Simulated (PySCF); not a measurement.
# C₄H₁₂AlN: NMR shifts, electronic excitations and K edges in gas and solvents, part 2 of 2

PySCF 2.14.0. Atoms count from 0. Earlier steps stand in the parts before.

**7. Excited states and response: wB97X-D/def2-SVPD in chloroform**

Job settings and geometry (Å):

```
{"job": {"kind": "uv", "xc": "wB97X-D", "basis": "def2-SVPD", "solvent": "chloroform", "nstates": 6, "ntriplets": 0}, "charge": 0, "multiplicity": 1}
C     -2.330541     1.334906     0.435268
C     -1.081751     0.691950     0.951786
C     -0.751955    -0.605875     0.784857
C      0.481914    -1.280762     1.233446
Al     1.782310    -1.374968    -0.307954
N      1.551963     0.565540    -0.933416
H     -2.120725     2.220647    -0.189600
H     -2.921139     0.631012    -0.170867
H     -2.974255     1.687383     1.259697
H     -0.430237     1.318605     1.579512
H     -1.442379    -1.218181     0.184756
H      0.276924    -2.312325     1.564783
H      0.965119    -0.745129     2.069035
H      1.266660    -2.181589    -1.598552
H      3.342437    -1.435133     0.068826
H      1.557717     0.679337    -1.946647
H      2.241579     1.207445    -0.542344
H      0.619747     0.840798    -0.581171
```

Level: TDDFT wB97X-D/def2-SVPD, vertical, IEF-PCM chloroform (non-equilibrium linear response), core orbitals frozen in the response.

Standard output:

```text
coarse grid: 14472 points
cycle   1  E = -456.4557092301  dE =  2.780e-01  |g| = 3.402e-01  |ddm| = 5.554e+00
cycle   2  E = -456.4822706155  dE = -2.656e-02  |g| = 2.055e-01  |ddm| = 9.845e-01
cycle   3  E = -456.4928423930  dE = -1.057e-02  |g| = 4.325e-02  |ddm| = 3.792e-01
cycle   4  E = -456.4933758132  dE = -5.334e-04  |g| = 1.576e-02  |ddm| = 1.130e-01
cycle   5  E = -456.4934390878  dE = -6.327e-05  |g| = 4.315e-03  |ddm| = 3.253e-02
cycle   6  E = -456.4934454322  dE = -6.344e-06  |g| = 1.001e-03  |ddm| = 1.287e-02
final grid: 132184 points
cycle   7  E = -456.5586428799  dE = -1.408e-04  |g| = 6.114e-03  |ddm| = 2.424e-01
cycle   8  E = -456.5586469098  dE = -4.030e-06  |g| = 5.205e-03  |ddm| = 3.369e-02
cycle   9  E = -456.5586527540  dE = -5.844e-06  |g| = 5.695e-04  |ddm| = 6.770e-03
cycle  10  E = -456.5586528523  dE = -9.829e-08  |g| = 3.032e-04  |ddm| = 2.957e-03
cycle  11  E = -456.5586528808  dE = -2.853e-08  |g| = 6.494e-05  |ddm| = 6.824e-04
cycle  12  E = -456.5586528827  dE = -1.940e-09  |g| = 2.896e-05  |ddm| = 2.563e-04
cycle  13  E = -456.5586528831  dE = -4.025e-10  |g| = 9.109e-06  |ddm| = 1.114e-04
converged SCF energy = -456.5586528831

Static polarisability (au): isotropic 118.330, principal 103.260 106.561 145.169

Singlet excitations
state   eV       nm        f      main configurations
  1   5.7908    214.1   0.44350   H->L+1 0.76, H->L 0.14
  2   6.0070    206.4   0.02011   H->L 0.56, H->L+1 0.20, H->L+3 0.11
  3   6.3764    194.4   0.04603   H->L+2 0.68, H->L+3 0.17
  4   6.8338    181.4   0.00692   H->L+4 0.56, H->L+5 0.29
  5   6.9698    177.9   0.00252   H->L+5 0.61, H->L+4 0.20
  6   7.0942    174.8   0.05627   H-1->L+2 0.45, H-1->L 0.42
```

Run time: 65 s. Hardware: 1 thread of Arm Neoverse N1, shared host; peak memory 1 GiB.

In short: HOMO -7.82 eV, LUMO 1.80 eV; lowest singlet 5.79 eV.

**8. K-edge absorption: BHandHLYP/def2-SVPD+aug-pcX-1+pcseg-1**

Same as in step 7 but for these lines:

```diff
@@ -1,2 +1,2 @@
-{"job": {"kind": "uv", "xc": "wB97X-D", "basis": "def2-SVPD", "solvent": "chloroform", "nstates": 6, "ntriplets": 0}, "charge": 0, "multiplicity": 1}
+{"job": {"kind": "xas", "xc": "BHandHLYP", "basis": {"default": "aug-pcX-1", "H": "pcseg-1", "Al": "def2-SVPD"}}, "charge": 0, "multiplicity": 1}
 C     -2.330541     1.334906     0.435268
```

With the program's defaults for keys left out, this is: core-valence-separated TDA BHandHLYP/aug-pcX-1 H:pcseg-1 Al:def2-SVPD, K edges, non-relativistic, gas phase.

Standard output:

```text
coarse grid: 14472 points
cycle   1  E = -456.4910046856  dE =  2.858e-01  |g| = 3.848e-01  |ddm| = 4.781e+00
cycle   2  E = -456.5198744870  dE = -2.887e-02  |g| = 2.533e-01  |ddm| = 1.037e+00
cycle   3  E = -456.5357406493  dE = -1.587e-02  |g| = 6.158e-02  |ddm| = 4.440e-01
cycle   4  E = -456.5366084218  dE = -8.678e-04  |g| = 2.584e-02  |ddm| = 9.912e-02
cycle   5  E = -456.5367619137  dE = -1.535e-04  |g| = 5.612e-03  |ddm| = 3.495e-02
cycle   6  E = -456.5367704728  dE = -8.559e-06  |g| = 1.134e-03  |ddm| = 8.886e-03
final grid: 132184 points
cycle   7  E = -456.5937624236  dE = -6.211e-05  |g| = 3.713e-03  |ddm| = 6.965e-02
cycle   8  E = -456.5937630052  dE = -5.816e-07  |g| = 3.287e-03  |ddm| = 1.014e-02
cycle   9  E = -456.5937654171  dE = -2.412e-06  |g| = 2.544e-04  |ddm| = 3.455e-03
cycle  10  E = -456.5937654253  dE = -8.186e-09  |g| = 1.881e-04  |ddm| = 5.821e-04
cycle  11  E = -456.5937654339  dE = -8.612e-09  |g| = 2.355e-05  |ddm| = 2.550e-04
cycle  12  E = -456.5937654340  dE = -1.403e-10  |g| = 1.329e-05  |ddm| = 5.062e-05
converged SCF energy = -456.5937654340

C K edge
   eV          f      from atoms
  282.849   0.06491   C2
  283.073   0.05438   C1
  284.552   0.00355   C3
  284.792   0.00864   C3
  284.893   0.00939   C3
  285.240   0.01085   C1 C0
  285.249   0.00934   C0 C1
  285.409   0.01467   C3
  285.889   0.00740   C0
  285.975   0.01931   C0
  286.000   0.00846   C2
  286.025   0.01365   C3
  286.033   0.01308   C1
  286.123   0.00369   C3
  286.201   0.00776   C2
  286.213   0.02173   C0
  286.296   0.00468   C3
  286.392   0.00132   C1
  286.462   0.00436   C3
  286.594   0.00192   C3

N K edge
   eV          f      from atoms
  400.212   0.01160   N5
  401.257   0.04103   N5
  402.014   0.03195   N5
  402.964   0.00478   N5
  403.062   0.00750   N5
  403.326   0.00605   N5
  403.631   0.00178   N5
  403.718   0.00209   N5
```

Wall time 42 s (1 thread of Arm Neoverse N1, shared host); peak memory 1.1 GiB.

**9. Run by run: NMR shifts**

Shifts (ppm) of some atoms, chosen among heavy atoms and hydrogens apart, means over like atoms, with basis size and wall time:

```tsv
run	C2	C1	C3	H13	H15	Al4	N5	functions	time
PBE0/pcSseg-1 in acetonitrile	148.2	123.8	19.3	3.30	2.61	41.5	23.6	169	39 s
PBE0/pcSseg-1 in chloroform	149.3	121.9	19.6	3.44	2.49	44.4	23.2	169	35 s
```

The continuum's effect on the ground state:

```tsv
solvent	ε	polarisation energy (Eh)	μ (D)
chloroform	4.71	-0.0141	5.36
acetonitrile	35.69	-0.0204	5.77
```

**10. Run by run: electronic excitations**

Excitations and ground-state properties, with basis size and wall time:

```tsv
run	lowest singlet (eV)	brightest (eV)	f	gap (eV)	α (Å³)	μ (D)	functions	time
wB97X-D/def2-SVPD	5.65	5.87	0.315	9.29	14.01	4.28	220	83 s
wB97X-D/def2-SVPD in acetonitrile	5.83	5.83	0.431	9.67	19.32	5.82	220	62 s
wB97X-D/def2-SVPD in chloroform	5.79	5.79	0.444	9.62	17.53	5.34	220	65 s
```

The continuum's effect on the ground state:

```tsv
solvent	ε	polarisation energy (Eh)	μ (D)
chloroform	4.71	-0.0144	5.34
acetonitrile	35.69	-0.0210	5.82
```

**11. Summary of results**

This closing draws on all 2 parts.

| quantity | value |
| --- | --- |
| point group | C1 |
| rotational constants (main isotopes) | 4.46, 1.45, 1.20 GHz |
| 13C shifts against TMS (PBE0/pcSseg-1, acetonitrile) | 148.2, 123.8, 21.4, 19.3 ppm |
| 1H shifts against TMS (PBE0/pcSseg-1, acetonitrile, means over atoms taken as alike) | 6.00, 5.16, 3.30, 2.61, 1.83, 1.19 ppm |
| 27Al shifts against AlH4- (PBE0/pcSseg-1, acetonitrile) | 41.5 ppm |
| 15N shifts against NH3 (PBE0/pcSseg-1, acetonitrile) | 23.6 ppm |
| lowest singlet (wB97X-D/def2-SVPD) | 5.65 eV (220 nm), f = 0.028 |
| brightest single state of those computed | state 2, 5.87 eV, f = 0.315 |
| surface potential, least and greatest | -1.19 V and 2.48 V |
| C K edge | first line 282.85 eV, strongest 282.85 eV (f = 0.065) |
| N K edge | first line 400.21 eV, strongest 401.26 eV (f = 0.041) |
| range of the shift of Al4 | 41.5 to 44.4 ppm |
| range of the lowest singlet | 5.65 to 5.83 eV |

What this shows: Relaxing lowered the energy by 0.226 eV in 15 steps; the close pair that moved most is Al4–H13, from 1.540 to 1.607 Å. At PBE0/pcSseg-1: The largest span, 221 ppm, is at C2, where the paramagnetic term is -221 ppm. The lowest singlet, at 5.65 eV, is HOMO→LUMO 0.75, HOMO→LUMO+1 0.16 and is weak; of the 6 states computed, the strongest absorption comes from state 2 at 5.87 eV. At the C edge the strongest single line lifts a 1s electron of C2 into several orbitals, led by LUMO+4 (weight 0.35), and it is the first line. At the N edge the strongest single line lifts a 1s electron of N5 into several orbitals, led by LUMO+7 (weight 0.22), 1.0 eV above the first line. Absolute edge energies from this method are off by several eV; spacings are better. In ppm, Al4 moves most: its shift spreads over 2.9 ppm, from 41.5 (PBE0/pcSseg-1 in acetonitrile) to 44.4 (PBE0/pcSseg-1 in chloroform). Part of that comes from the computed reference. The continuum holds electrostatics alone: no hydrogen bonds to the solvent, and the gas-phase geometry is kept. The lowest singlet runs from 5.65 eV (wB97X-D/def2-SVPD) to 5.83 eV (wB97X-D/def2-SVPD in acetonitrile), while the orbital gap spans 9.29 to 9.67 eV. The lowest state need not be the same one in every run.
